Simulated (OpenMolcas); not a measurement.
# A workflow on Si

We compute a series of 9 runs (ROHF/def2-SVP, CASSCF(4,4)/def2-SVP, CASPT2(4,4)/def2-SVP, CASPT2[IPEA 0](4,4)/def2-SVP, SC-NEVPT2(4,4)/def2-SVP, PC-NEVPT2(4,4)/def2-SVP, MC-PDFT[tPBE](4,4)/def2-SVP, MC-PDFT[ftPBE](4,4)/def2-SVP, and more) of Si. 

Program for the calculation: OpenMolcas 26.06.

88 further runs of the same task are left out: 88 set aside as unsound or not needed.

**1. The energy at ROHF/def2-SVP (run 1)**

Input file coord.xyz:

```xyz
1

Si     0.000000     0.000000     0.000000
```

Input file step1.input:

```
* Si Hartree-Fock
&GATEWAY
BasLib = $CurrDir
Coord = coord.xyz
Basis = def2-SVP
Group = NoSym
&SEWARD
&SCF
UHF
Spin = 3
PrOrbitals = 1 1
&RASSCF
FileOrb = $Project.UnaOrb
Spin = 3
Nactel = 2 0 0
Inactive = 6
Ras2 = 2
OutOrbitals = Canonical
OrbListing = NoCore
```

The basis set def2-SVP is read from a file made from the Basis Set Exchange's data (not shown).

Launch:

```sh
$ export MOLCAS_MEM=1860
$ pymolcas step1.input > step1.log
```

Standard output:

```text
--- Start Module: gateway ---
[...]
--- Stop Module: gateway /rc=_RC_ALL_IS_WELL_ ---
[...]
      Basis functions           18
[...]
--- Start Module: scf ---
[...]
       Convergence after  19 Iterations
[...]
::    Total SCF energy                               -288.7531284762
[...]
      Total spin, S                                     1.0029663277
[...]
--- Stop Module: scf /rc=_RC_ALL_IS_WELL_ ---
[...]
--- Start Module: rasscf ---
[...]
      Number of active orbitals                  2
[...]
      Spin quantum number                      1.0
[...]
      Active orbitals                            2
[...]
      Number of CSFs                             1
[...]
      Number of root(s) required                 1
[...]
      Convergence after  7 iterations
[...]
      printout of CI-coefficients larger than  0.05 for root  1
      energy=    -288.749819
      conf/sym  11     Coeff  Weight
             1  uu   1.00000 1.00000
      Natural orbitals and occupation numbers for root  1
      sym 1:   1.000000   1.000000
      ************************************************************************************************************************
      *                                                    Final results                                                     *
[...]
::    RASSCF root number  1 Total energy:   -288.74981915
[...]
      Total electronic charge=   14.000000
      Total            charge=   -0.000000
[...]
      Dipole Moment (debye):
      Origin of the operator (angstrom)=    0.0000    0.0000    0.0000
                   X=  4.3230E-16               Y=  7.4237E-16               Z=  4.7805E-16           Total=  9.8312E-16
      Quadrupole Moment (debye*angstrom):
[...]
--- Stop Module: rasscf /rc=_RC_ALL_IS_WELL_ ---
[...]
```

Run time: 3.9 s. Hardware: 1 thread of AMD EPYC 7R43 (Zen 3), shared host; peak memory 0.37 GiB.

**2. The Si atom: a single-point energy at CASSCF(4,4)/def2-SVP (run 2)**

coord.xyz is that of step 1.

Input file step2.inp:

```
&GATEWAY
  BasLib=$CurrDir
  Coord=coord.xyz
  Basis=def2-SVP
  Group=NoSym

&SEWARD

&RASSCF
  FileOrb=$CurrDir/step1.RasOrb
  Spin=3
  Nactel=4 0 0
  Inactive=5
  Ras2=4
  OrbListing=NoCore
  OrbAppear=Compact
```

The basis set def2-SVP is read from a file made from the Basis Set Exchange's data (not shown).

Run the same way, it converges to -288.76293 Eh (log not shown).

Runs 3 to 4 aren't shown in full; the table further down has their settings and results.

**3. The Si atom: a single-point energy at SC-NEVPT2(4,4)/def2-SVP (run 5)**

coord.xyz is that of step 2.

Input file step5.inp:

```
&GATEWAY
BasLib=$CurrDir
Coord=coord.xyz
Basis=def2-SVP
Group=NoSym
&SEWARD
&RASSCF
FileOrb=$CurrDir/step2.RasOrb
Spin=3
Nactel=4 0 0
Inactive=5
Ras2=4
OrbListing=NoCore
OrbAppear=Compact
&CASPT2
SC-NEVPT2
Frozen=5
```

The basis set def2-SVP is read from a file made from the Basis Set Exchange's data (not shown).

Run the same way, it converges to -288.80225 Eh (log not shown).

Runs 6 to 8 aren't shown in full; the table further down has their settings and results.

**4. The Si atom: a single-point energy at MRCI(4,4)/def2-SVP (run 9)**

coord.xyz is that of step 3.

Input file step9.inp:

```
* Si MRCI
&gateway
baslib = $CurrDir
coord = coord.xyz
basis = def2-SVP
group = NoSym
&seward
&rasscf
fileorb = $CurrDir/step2.RasOrb
spin = 3
nactel = 4 0 0
inactive = 5
ras2 = 4
orblisting = NoCore
orbappear = Compact
&motra
lumorb
frozen = 5
&guga
electrons = 4
spin = 3
inactive = 0
active = 4
ciall = 1
&mrci
sdci
```

The basis set def2-SVP is read from a file made from the Basis Set Exchange's data (not shown).

Launch:

```sh
$ export MOLCAS_MEM=1860
$ pymolcas step9.inp > step9.log
```

Standard output:

```text
--- Start Module: gateway ---
[...]
--- Stop Module: gateway /rc=_RC_ALL_IS_WELL_ ---
[...]
      Basis functions           18
[...]
      Number of active orbitals                  4
[...]
      Spin quantum number                      1.0
[...]
      Active orbitals                            4
[...]
      Number of CSFs                            15
[...]
      Number of root(s) required                 1
[...]
      Convergence after  4 iterations
[...]
      printout of CI-coefficients larger than  0.05 for root  1
      energy=    -288.762931
      conf/sym  1111     Coeff  Weight
             1  2uu0  -0.99000 0.98010
            15  0uu2   0.14108 0.01990
      Natural orbitals and occupation numbers for root  1
      sym 1:   1.960194   1.000000   1.000000   0.039806
      ************************************************************************************************************************
      *                                                    Final results                                                     *
[...]
::    RASSCF root number  1 Total energy:   -288.76293124
[...]
      Dipole Moment (debye):
      Origin of the operator (angstrom)=    0.0000    0.0000    0.0000
                   X=  4.3370E-16               Y=  7.5099E-16               Z=  4.5000E-16           Total=  9.7703E-16
      Quadrupole Moment (debye*angstrom):
[...]
--- Start Module: guga ---
[...]
--- Start Module: mrci ---
[...]
       (But an ACPF correction will be computed)
       USE THE DEFAULT ACPF G-VALUE GFAC=  0.50000000000000000
[...]
                      CI ENERGY:  -288.81515685
[...]
                ACPF CORRECTION:    -0.00116142
[...]
      Total electronic charge=   14.000000
      Total            charge=    0.000000
[...]
     ACPF CORRECTION:     -0.00116142
[...]
  CI State   1     Total energy:   -288.81515685     QDav:     -0.00237568     QACPF:     -0.00116142
[...]
```

It took 2.5 s on 1 thread of AMD EPYC 7R43 (Zen 3), shared host; peak memory 0.37 GiB.

**5. Overview of the runs**

```csv
run,level,active rule,inactive,energy (Eh),dipole moment (D) of the reference,wall time
1,ROHF/def2-SVP,–,–,-288.749819,0.00,3.9 s
2,"CASSCF(4,4)/def2-SVP",full valence,5,-288.762931,0.00,2.6 s
3,"CASPT2(4,4)/def2-SVP",full valence,5,-288.799603,0.00,2.7 s
4,"CASPT2[IPEA 0](4,4)/def2-SVP",full valence,5,-288.806299,0.00,2.9 s
5,"SC-NEVPT2(4,4)/def2-SVP",full valence,5,-288.802254,0.00,2.9 s
6,"PC-NEVPT2(4,4)/def2-SVP",full valence,5,-288.802372,0.00,2.6 s
7,"MC-PDFT[tPBE](4,4)/def2-SVP",full valence,5,-289.118385,0.00,2.6 s
8,"MC-PDFT[ftPBE](4,4)/def2-SVP",full valence,5,-289.183402,0.00,2.5 s
9,"MRCI(4,4)/def2-SVP",full valence,5,-288.815157,0.00,2.5 s
```

**6. Outcome**

| quantity | value |
| --- | --- |
| Si atom, run 9: total energy | -288.81516 Eh |
| Si atom, run 9: dipole moment (CASSCF density) | 0.00 D |

**Reading.** Below the ROHF energy at the same shape and in the same basis (def2-SVP): CASSCF(4,4) -13.1 mEh; CASPT2(4,4) -49.8 mEh; CASPT2[IPEA 0](4,4) -56.5 mEh; SC-NEVPT2(4,4) -52.4 mEh; PC-NEVPT2(4,4) -52.6 mEh; MRCI(4,4) -65.3 mEh. Active-space methods hold only the correlation inside their space unless a perturbation or CI step follows. All runs together took 25 s, the longest 3.9 s.
